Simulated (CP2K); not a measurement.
# CH4BFOSi (SMILES O=CB[SiH2]F) at GFN2-xTB

What is the vertical ionisation energy of CH4BFOSi at GFN2-xTB? 

The calculation is run with CP2K 2026.2.

2 further runs of the same task are left out: 2 set aside as unsound or not needed.

## 1. The molecule

The species is CH4BFOSi (9 atoms), meant as a singlet with charge 0. SMILES: `O=CB[SiH2]F`. Geometry: relaxed at PBE0-D4/def2-TZVP. This is one conformer, not always the lowest.

Bond lengths: O1–C2 1.227 Å, C2–B3 1.522 Å, B3–Si4 2.001 Å, Si4–F5 1.610 Å, C2–H6 1.099 Å, B3–H7 1.195 Å, Si4–H8 1.489 Å, Si4–H9 1.486 Å. Some angles: O1–C2–B3 90.0°, C2–B3–Si4 120.9°, B3–Si4–F5 110.9°, O1–C2–H6 122.9°, B3–C2–H6 147.1°, C2–B3–H7 117.0°, Si4–B3–H7 122.0°, B3–Si4–H8 109.8°, B3–Si4–H9 112.6°, F5–Si4–H8 107.4°.

## 2. The energy at GFN2-xTB

File mol.inp:

```
&GLOBAL
   PROJECT_NAME mol
   RUN_TYPE ENERGY
   PRINT_LEVEL MEDIUM
&END GLOBAL

&FORCE_EVAL
   METHOD Quickstep
   &DFT
      CHARGE 0
      MULTIPLICITY 1
      &QS
         METHOD XTB
         EPS_DEFAULT 1.0E-10
         &XTB
            GFN_TYPE TBLITE
            &TBLITE
               METHOD GFN2
            &END TBLITE
            CHECK_ATOMIC_CHARGES F
         &END XTB
      &END QS
      &POISSON
         PERIODIC NONE
         POISSON_SOLVER ANALYTIC
      &END POISSON
      &SCF
         SCF_GUESS ATOMIC
         EPS_SCF 1.0E-07
         MAX_SCF 150
         ADDED_MOS 8
         &DIAGONALIZATION
            ALGORITHM STANDARD
         &END DIAGONALIZATION
         &MIXING
            METHOD DIRECT_P_MIXING
            ALPHA 0.4
         &END MIXING
         &SMEAR ON
            METHOD FERMI_DIRAC
            ELECTRONIC_TEMPERATURE [K] 300
         &END SMEAR
      &END SCF
      # extra output
      &PRINT
         &MOMENTS
            PERIODIC F
            REFERENCE COM
            MAX_MOMENT 1
         &END MOMENTS
         &MO ON
            ENERGIES T
            OCCUPATION_NUMBERS T
            NDIGITS 6
            &EACH
               QS_SCF 0
            &END EACH
            ADD_LAST NUMERIC
         &END MO
         &HIRSHFELD OFF
         &END HIRSHFELD
      &END PRINT
   &END DFT
   # atoms, cell and kinds
   &SUBSYS
      &CELL
         ABC [angstrom] 19 20.9 19.7
         PERIODIC NONE
      &END CELL
      &COORD
         UNIT bohr
         O     -1.4919388     1.4747423     3.2197154
         C     -0.2424519     2.7251740     1.7204067
         B      1.1869370     0.3565913     0.9369262
         Si    -0.1458869    -1.9040880    -1.7857912
         F     -2.5715393    -0.6598924    -3.1363784
         H     -0.4958641     4.7715585     1.4711518
         H      3.0400024    -0.1604377     2.1197058
         H      1.8216960    -2.2725846    -3.7641455
         H     -0.9339027    -4.4183687    -0.8142830
      &END COORD
      &TOPOLOGY
         &CENTER_COORDINATES
         &END CENTER_COORDINATES
      &END TOPOLOGY
   &END SUBSYS
&END FORCE_EVAL
```

The run is started by

```console
$ OMP_NUM_THREADS=1 cp2k.psmp -i mol.inp > mol.out 2>&1
```

What it wrote:

```text
CP2K| version string:                                       CP2K version 2026.2
[...]
 GLOBAL| Method name                                                        CP2K
[...]
 GLOBAL| Run type                                                         ENERGY
[...]
                             - Atoms:                                          9
[...]
                             - Spherical basis functions:                     29
[...]
 Number of electrons:                                                         28
[...]
  *** SCF run converged in    20 steps ***
[...]
  Fermi energy:                                                -0.32043328467664
[...]
 TB_DIPOLE| Moment [Debye]          2.29776721      -0.00649015      -0.70192862
 TB_DIPOLE| Derivative [a.u.]       0.00000000       0.00000000       0.00000000
[...]
 ENERGY| Total FORCE_EVAL ( QS ) energy [hartree]            -15.940154380627471
[...]
```

Run time: 0.24 s. Hardware: 1 thread of Arm Neoverse V2, shared host.

## 3. The doublet cation

File job.inp:

```
&force_eval
   method QUICKSTEP
   &dft
      charge 1
      multiplicity 2
      spin_polarized T
      ! Quickstep
      &qs
         method XTB
         eps_default 1.0E-10
         &xtb
            gfn_type TBLITE
            &tblite
               method GFN2
            &end
            check_atomic_charges F
         &end
      &end
      ! no periodic images
      &poisson
         periodic NONE
         poisson_solver ANALYTIC
      &end
      ! SCF settings
      &scf
         scf_guess ATOMIC
         eps_scf 1.0E-07
         max_scf 150
         added_mos 8
         &diagonalization
            algorithm STANDARD
         &end
         &mixing
            method DIRECT_P_MIXING
            alpha 0.4
         &end
         &smear ON
            method FERMI_DIRAC
            electronic_temperature [K] 300
            fixed_magnetic_moment 1.0
         &end
      &end
      ! extra output
      &print
         &moments
            periodic F
            reference COM
            max_moment 1
         &end
         &mo ON
            energies T
            occupation_numbers T
            ndigits 6
            &each
               qs_scf 0
            &end
            add_last NUMERIC
         &end
         &hirshfeld OFF
         &end
      &end
   &end
   ! structure
   &subsys
      ! box in angstrom
      &cell
         abc 19 20.9 19.7
         periodic NONE
      &end
      &coord
         UNIT bohr
         O     -1.4919388     1.4747423     3.2197154
         C     -0.2424519     2.7251740     1.7204067
         B      1.1869370     0.3565913     0.9369262
         Si    -0.1458869    -1.9040880    -1.7857912
         F     -2.5715393    -0.6598924    -3.1363784
         H     -0.4958641     4.7715585     1.4711518
         H      3.0400024    -0.1604377     2.1197058
         H      1.8216960    -2.2725846    -3.7641455
         H     -0.9339027    -4.4183687    -0.8142830
      &end
      &topology
         &center_coordinates
         &end
      &end
   &end
&end

&global
   project_name job
   run_type ENERGY
   print_level MEDIUM
&end
```

The run is started by

```console
$ OMP_NUM_THREADS=1 cp2k.psmp -i job.inp > job.out 2>&1
```

What it wrote:

```text
CP2K| version string:                                       CP2K version 2026.2
[...]
 GLOBAL| Method name                                                        CP2K
[...]
 GLOBAL| Run type                                                         ENERGY
[...]
                             - Atoms:                                          9
[...]
                             - Spherical basis functions:                     29
[...]
 Number of electrons:                                                         14
[...]
  *** SCF run converged in    25 steps ***
[...]
  Fermi energy:                                                -0.58364325628336
[...]
 TB_DIPOLE| Moment [Debye]          4.14445509      -0.97383365      -0.41882326
 TB_DIPOLE| Derivative [a.u.]       0.00000000       0.00000000       0.00000000
[...]
 ENERGY| Total FORCE_EVAL ( QS ) energy [hartree]            -15.437448815486144
[...]
```

Wall time 0.28 s (1 thread of Arm Neoverse V2, shared host).

## 4. Results

Level: GFN2-xTB.

```
                                                   quantity          value
                             singlet CH4BFOSi: total energy   -15.94015 Eh
singlet CH4BFOSi: dipole moment (from atomic charges alone)         2.40 D
                              singlet CH4BFOSi: HOMO energy      -10.61 eV
                              singlet CH4BFOSi: LUMO energy       -7.82 eV
                            singlet CH4BFOSi: HOMO–LUMO gap        2.78 eV
                        singlet CH4BFOSi: dispersion energy  -12.12 kJ/mol
                               doublet cation: total energy   -15.43745 Eh
         doublet cation: HOMO energy (highest over α and β)      -17.05 eV
          doublet cation: LUMO energy (lowest over α and β)      -16.76 eV
                          doublet cation: dispersion energy   -9.51 kJ/mol
         vertical ionisation energy (to the doublet cation)      13.679 eV
```

What this shows: Removing an electron at fixed nuclei costs 13.68 eV (315 kcal/mol). No empirical shift is applied, and without it xTB methods put this difference several eV too high. The dipole (singlet CH4BFOSi) comes from point charges on the atoms alone, without atomic dipoles, so it is partial.
